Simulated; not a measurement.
# C2H11AlOSi2: molecular dynamics, part 2 of 2

Purpose: to follow the molecule's vibrations and see whether its bonds hold. The start is relaxed first. Runs: 101 steps of 0.5 fs under a Langevin thermostat at 2000 K; 135 steps of 1 fs under a Langevin thermostat at 1000 K. SMILES of the start: C[Si](O)([AlH2])C[SiH3].

UKS BLYP-D4/STO-3G. Earlier steps stand in the parts before.

## 8. Run 2

135 steps of 1 fs under a Langevin thermostat at 1000 K, starting from the last frame of an earlier run, with new velocities.

Contents of input.yaml:

```yaml
crystal:
  periodic: [false, false, false]
  atoms:
    - { symbol: C, position_ang: [-0.093222, -1.916662, 0.077936] }
    - { symbol: Si, position_ang: [0.538267, -0.123025, -0.39245] }
    - { symbol: O, position_ang: [1.530692, 0.341825, 0.960644] }
    - { symbol: Al, position_ang: [1.268383, 0.150987, -2.738596] }
    - { symbol: C, position_ang: [-0.950604, 0.990247, -0.04933] }
    - { symbol: Si, position_ang: [-1.105703, 1.355454, 1.903938] }
    - { symbol: H, position_ang: [-0.897904, -2.215171, -0.985521] }
    - { symbol: H, position_ang: [-0.650643, -2.151618, 1.103631] }
    - { symbol: H, position_ang: [0.632149, -2.785074, -0.07608] }
    - { symbol: H, position_ang: [2.126855, -0.377495, 1.301257] }
    - { symbol: H, position_ang: [1.271336, -1.249951, -3.52832] }
    - { symbol: H, position_ang: [1.679326, 1.427897, -3.337388] }
    - { symbol: H, position_ang: [-1.909708, 0.622307, -0.471431] }
    - { symbol: H, position_ang: [-0.944507, 1.958285, -0.516672] }
    - { symbol: H, position_ang: [-2.211662, 1.89228, 2.585547] }
    - { symbol: H, position_ang: [-0.90417, 0.179843, 2.755915] }
    - { symbol: H, position_ang: [-0.076965, 2.262902, 2.308282] }
magnetization:
  spin_polarized: true
basis:
  gaussian: { orbitals: STO-3G }
hamiltonian:
  xc: blyp
  dispersion: d4
md:
  timestep: 1.0
  n_steps: 135
  ensemble: nvt_langevin
  temperature: 1000.0
  initial_velocities: maxwell_boltzmann
  seed: 611298
  friction: 0.01
```

Run with:

```
> dft run input.yaml --threads 1 --pin off --max-ram 2048MiB --backend cpu --events-out ev --progress --plain --runs-dir out
```

Output, shortened:

```text
Warning: RAYON_NUM_THREADS=1 ignored (pool sized by the plan → 1); use --threads N
[...]
Functional definition: BLYP
[...]
726 factors; integrals over basis functions are off by at most 1.4e-5 eV
[...]
mean field -26329.66216225 eV, -967.5972375767 hartree, gradient 2.9e-5 eV, S^2 0.000000; 0 other end points of the search recorded, 0 dependent functions left out
[...]
reference -26329.66250780 eV, -967.5972502752 hartree; 36, 36 occupied and 17, 17 virtual orbitals, 726 factors
md step     0: t =     0.00 fs  T =   941.2 K  F+E_penalty+E_count = -26330.61403949 eV  E_kin = 2.068160 eV  (27 SCF iters)
[...]
md step    16: t =    16.00 fs  T =  1243.6 K  F+E_penalty+E_count = -26331.38869811 eV  E_kin = 2.732780 eV  (27 SCF iters, 5 dispersion substeps)
[...]
md step    32: t =    32.00 fs  T =   921.4 K  F+E_penalty+E_count = -26330.65084783 eV  E_kin = 2.024646 eV  (27 SCF iters, 5 dispersion substeps)
[...]
md step    48: t =    48.00 fs  T =  1021.1 K  F+E_penalty+E_count = -26331.11154520 eV  E_kin = 2.243859 eV  (27 SCF iters, 5 dispersion substeps)
[...]
md step    64: t =    64.00 fs  T =   635.9 K  F+E_penalty+E_count = -26330.37061635 eV  E_kin = 1.397380 eV  (27 SCF iters, 5 dispersion substeps)
md step    65: t =    65.00 fs  T =   635.9 K  F+E_penalty+E_count = -26330.49354906 eV  E_kin = 1.397292 eV  (27 SCF iters, 5 dispersion substeps)
md step    66: t =    66.00 fs  T =   698.3 K  F+E_penalty+E_count = -26330.76589022 eV  E_kin = 1.534471 eV  (27 SCF iters, 5 dispersion substeps)
```

## 9. The output, continued: dynamics from the last frame of an earlier run

Output, continued, shortened:

```text
md step    67: t =    67.00 fs  T =   726.1 K  F+E_penalty+E_count = -26330.80938984 eV  E_kin = 1.595464 eV  (27 SCF iters, 5 dispersion substeps)
[...]
md step    84: t =    84.00 fs  T =   979.3 K  F+E_penalty+E_count = -26330.99793108 eV  E_kin = 2.151918 eV  (27 SCF iters, 5 dispersion substeps)
[...]
md step   101: t =   101.00 fs  T =  1026.5 K  F+E_penalty+E_count = -26331.05884188 eV  E_kin = 2.255716 eV  (28 SCF iters, 5 dispersion substeps)
[...]
md step   118: t =   118.00 fs  T =   962.4 K  F+E_penalty+E_count = -26330.63690524 eV  E_kin = 2.114802 eV  (25 SCF iters, 5 dispersion substeps)
[...]
md step   134: t =   134.00 fs  T =   942.4 K  F+E_penalty+E_count = -26330.95174299 eV  E_kin = 2.070825 eV  (28 SCF iters, 5 dispersion substeps)
[...]
Atom 7 at    -0.785494    -2.091660     0.543416 Å, force    -1.408762    -0.546994     1.985492 eV/Å
Atom 8 at     0.807436    -2.787634    -0.009851 Å, force    -0.307484    -0.002420     0.608496 eV/Å
Atom 9 at     2.542996     0.554611     0.910977 Å, force    -0.630837     0.089298    -0.795231 eV/Å
Atom 10 at     0.724328     0.472817    -3.939862 Å, force    -0.352776    -0.412234     0.811428 eV/Å
Atom 11 at     2.570549    -0.948258    -2.946787 Å, force    -0.436870    -0.168531     0.121411 eV/Å
Atom 12 at    -1.848803     0.009599     0.444399 Å, force    -2.468626    -2.582650     0.601149 eV/Å
Atom 13 at    -1.317006     1.296384    -0.563705 Å, force     0.218008    -0.547724     0.830753 eV/Å
Atom 14 at    -1.832223     2.294142     2.292451 Å, force     0.306943     0.450457    -0.287124 eV/Å
Atom 15 at    -0.391886     0.631396     2.980252 Å, force     0.021310     0.926726    -1.135903 eV/Å
Atom 16 at     0.602256     2.455138     1.723110 Å, force    -0.885457    -0.230214    -0.063810 eV/Å
Dipole moment:     0.035051     0.221573    -0.368875 e Å
```

It took 14 min on 1 thread of Arm Neoverse V2, shared host; peak memory 0.14 GiB.

## 10. What the atoms did

One step in 7; energies are changes from step 0:

```
time (fs)  T (K)  potential energy change (meV/atom)
      0.0    941                                 0.0
      7.0   1030                               -23.8
     14.0   1213                               -41.1
     21.0   1010                               -15.5
     28.0    852                                 9.0
     35.0    768                                29.0
     42.0   1067                               -17.1
     49.0    971                               -26.9
     56.0    977                               -28.9
     63.0    735                                -3.2
     70.0    712                               -19.3
     77.0    833                               -19.2
     84.0    979                               -22.6
     91.0   1123                               -34.9
     98.0    787                                 0.0
    105.0   1104                               -30.7
    112.0   1007                                 6.5
    119.0    765                                14.6
    126.0    814                                 4.5
    133.0   1063                               -29.2
    135.0    942                               -15.1
```

time (fs), T (K) and a bar:
```
      0.0        941 ################
      6.0        996 ##################
     12.0        888 #############
     18.0       1027 ####################
     23.0        634 
     29.0       1126 #########################
     35.0        768 #######
     41.0        973 #################
     47.0       1104 ########################
     53.0       1046 #####################
     59.0        975 #################
     65.0        636 
     70.0        712 ####
     76.0        826 ##########
     82.0       1033 ####################
     88.0        819 #########
     94.0        847 ###########
    100.0        902 ##############
    106.0       1228 ##############################
    112.0       1007 ###################
    117.0       1162 ###########################
    123.0        705 ####
    129.0        965 #################
    135.0        942 ################
```

## 11. Snapshots as a file

Extended XYZ, with forces in eV/Å:

```xyz
17
time_fs=22.0 T=718 dE=0.2339
C     0.013   -1.872   -0.025   -3.234   -4.849   -3.807
Si    0.433   -0.118   -0.413    1.019   -0.222    0.150
O     1.479    0.275    0.947   -0.723    0.265    0.608
Al    1.176    0.185   -2.508    1.445    2.371    0.139
C    -1.087    0.882    0.026    1.589   -0.261    0.892
Si   -0.859    1.262    1.804    0.017    2.330    2.527
H    -1.224   -2.210   -0.458    3.973    1.356    2.048
H     0.159   -2.079    1.023   -0.603   -0.221    1.356
H     0.602   -2.772   -0.548   -0.678    2.293    0.777
H     2.506    0.290    0.822   -0.290   -0.195   -1.043
H     0.895   -0.642   -3.634   -0.582   -1.473   -1.597
H     2.075    1.411   -2.835   -0.397   -0.551    0.276
H    -2.092    0.573    0.092   -1.712   -1.916   -1.045
H    -1.131    1.777   -0.533    0.117    1.870   -0.914
H    -2.147    2.058    2.166    1.594   -1.155    0.040
H    -0.537    0.117    2.668   -0.866    0.021   -0.281
H     0.320    2.097    2.080   -0.669    0.338   -0.128
17
time_fs=45.0 T=1015 dE=-0.3395
C     0.065   -2.095   -0.024    1.044   -4.231   -0.978
Si    0.341   -0.250   -0.442   -1.306   -0.532   -0.427
O     1.322    0.241    0.894    0.319   -0.058    0.692
Al    1.184    0.173   -2.494    0.288    0.749   -1.387
C    -1.213    0.785   -0.016    2.820    1.349    1.806
Si   -0.679    1.353    1.848   -0.486   -1.197   -1.268
H    -1.035   -2.592    0.001    2.433    1.656    0.717
H     0.741   -2.274    0.935   -2.071    0.060   -1.312
H     0.606   -2.904   -0.813   -1.264    2.645    1.778
H     2.037    0.822    0.454    0.668    0.525   -0.093
H     0.302   -0.163   -3.734    0.697    0.134    0.552
H     2.485    1.037   -2.571   -0.682   -0.611   -0.138
H    -1.976    0.151    0.283   -2.626   -2.041    0.118
H    -1.593    1.499   -0.755    0.097    0.426    0.042
H    -1.883    1.882    2.552    0.512   -0.194   -0.378
H    -0.423   -0.038    2.457   -0.236    1.835   -0.025
H     0.305    2.458    1.881   -0.206   -0.517    0.300
17
time_fs=68.0 T=641 dE=-0.1429
C     0.202   -2.325   -0.051    3.980   -1.062   -0.560
Si    0.260   -0.396   -0.454    1.154   -0.882    0.635
O     1.362    0.261    0.830   -0.521   -0.634   -0.551
Al    1.203    0.113   -2.594   -0.977   -0.228   -0.186
C    -1.178    0.640    0.245   -2.093   -1.341   -2.199
Si   -0.567    1.389    1.851    0.846   -0.310    0.393
H    -0.793   -2.630   -0.084   -2.988   -0.842    0.699
H     0.763   -2.837    0.887   -1.487    1.916   -1.922
H     0.615   -2.942   -0.947   -0.131    1.206    1.136
H     1.665    1.073    0.268    0.686    0.605    0.313
H     0.440    0.422   -3.933    0.420   -0.193    0.992
H     2.705    0.087   -2.577    0.290    0.098   -0.118
H    -2.272    0.125    0.004    2.743    1.839    1.266
H    -1.091    1.623   -0.301   -0.850   -0.761   -0.533
H    -1.577    2.308    2.071   -1.997    1.114    0.714
H    -0.447    0.715    3.128    0.351   -0.415   -0.116
H     0.421    2.416    1.595    0.572   -0.108    0.037
17
time_fs=90.0 T=1052 dE=-0.5112
C     0.157   -2.227   -0.199    0.143   -0.375    4.134
Si    0.430   -0.408   -0.488   -1.424    1.234   -1.103
O     1.442    0.021    0.832    1.778    1.422    0.563
Al    1.246   -0.018   -2.618    1.902    0.616   -0.089
C    -1.190    0.590    0.165    0.215   -3.419   -0.242
Si   -0.555    1.500    1.810   -1.405   -1.085    0.530
H    -0.868   -2.628   -0.257   -0.171    0.212   -0.176
H     0.479   -2.344    0.938   -0.920    0.055   -2.003
H     0.816   -2.925   -0.673    0.841   -0.647   -1.188
H     1.973    0.901    0.517   -0.668   -1.299    0.324
H     0.457    0.805   -3.544   -0.930    0.308   -0.730
H     2.753   -0.028   -3.099   -1.033   -0.475    0.627
H    -1.874   -0.416    0.337    1.263    3.025    0.566
H    -1.748    1.119   -0.630    0.214    0.625    0.116
H    -1.607    2.401    2.384    0.465   -0.492   -0.590
H    -0.477    0.375    2.748   -0.006    0.384    0.022
H     0.680    2.275    2.009   -0.265   -0.089   -0.760
17
time_fs=112.0 T=1007 dE=0.1111
C     0.090   -2.174   -0.248   -5.092    1.105   -2.667
Si    0.533   -0.303   -0.437    2.095    0.062   -0.359
O     1.678   -0.229    0.897   -1.040   -1.360    1.018
Al    1.240   -0.117   -2.744   -2.313    0.231    2.255
C    -1.007    0.632    0.235   -3.032   -3.161   -1.672
Si   -0.606    1.514    1.768    0.822    4.559   -0.184
H    -0.848   -2.554   -1.018    2.991    1.351    2.163
H    -0.305   -2.386    0.736   -0.072   -0.259    1.019
H     0.909   -2.780   -0.454    2.295   -1.886   -0.456
H     2.510    0.364    1.011   -0.330    0.680   -1.474
H    -0.024    0.478   -3.376    0.748   -0.005   -0.796
H     2.368   -0.946   -3.211    0.727   -0.128   -0.683
H    -1.839   -0.230    0.433    1.869    2.112   -0.436
H    -1.490    1.285   -0.563    0.581   -0.336    0.910
H    -1.698    2.544    2.176    1.364   -1.183   -0.633
H    -0.256    0.879    2.947    0.128   -1.516    1.459
H     0.721    2.224    1.409   -1.740   -0.268    0.536
17
time_fs=135.0 T=942 dE=-0.2561
C     0.007   -2.029   -0.141    0.101   -2.864   -5.764
Si    0.641   -0.301   -0.351   -0.202    0.791    0.019
O     1.865   -0.240    0.954   -0.578   -0.409   -0.153
Al    1.199   -0.309   -2.679    1.080    0.906    0.029
C    -1.006    0.567    0.257    3.714    4.687   -1.422
Si   -0.623    1.610    1.833    0.146   -1.682    1.180
H    -0.543   -2.457   -1.250    1.683    1.596    3.434
H    -0.785   -2.092    0.543   -1.409   -0.547    1.986
H     0.807   -2.788   -0.010   -0.307   -0.002    0.609
H     2.543    0.555    0.911   -0.631    0.089   -0.795
H     0.724    0.473   -3.940   -0.353   -0.412    0.811
H     2.571   -0.948   -2.947   -0.437   -0.169    0.121
H    -1.849    0.010    0.444   -2.469   -2.583    0.601
H    -1.317    1.296   -0.564    0.218   -0.548    0.831
H    -1.832    2.294    2.292    0.307    0.451   -0.287
H    -0.392    0.631    2.980    0.021    0.927   -1.136
H     0.602    2.455    1.723   -0.885   -0.230   -0.064
```

On run 2: Against a set 1000 K the second half averages 941 K with a spread of 146 K. The bonding pattern survives the run.

## 12. What came out

What follows sums up all 2 parts.

```
                               quantity                                     value
                relaxation of the start                  15 moves, 0.664 eV lower
                          run 1: length                       101 steps of 0.5 fs
run 1: temperature, first and last step                           1882 and 2669 K
        run 1: temperature, second half          mean 2018 K, from 1209 to 2932 K
   run 1: potential energy, second half  +119 meV/atom from this run's first step
          run 1: bonds formed or broken                                         0
                          run 2: length                         135 steps of 1 fs
run 2: temperature, first and last step                             941 and 942 K
        run 2: temperature, second half            mean 941 K, from 632 to 1265 K
   run 2: potential energy, second half   -14 meV/atom from this run's first step
          run 2: bonds formed or broken                                         0
```

In words: Mean temperatures of the second halves: 2018 K, 941 K. No bond formed or broke in any run. Averages from a run of 135 fs with 17 atoms are rough. The nuclei move classically, without zero-point motion, which matters most for hydrogen. In so small a basis the energies are only a sketch.
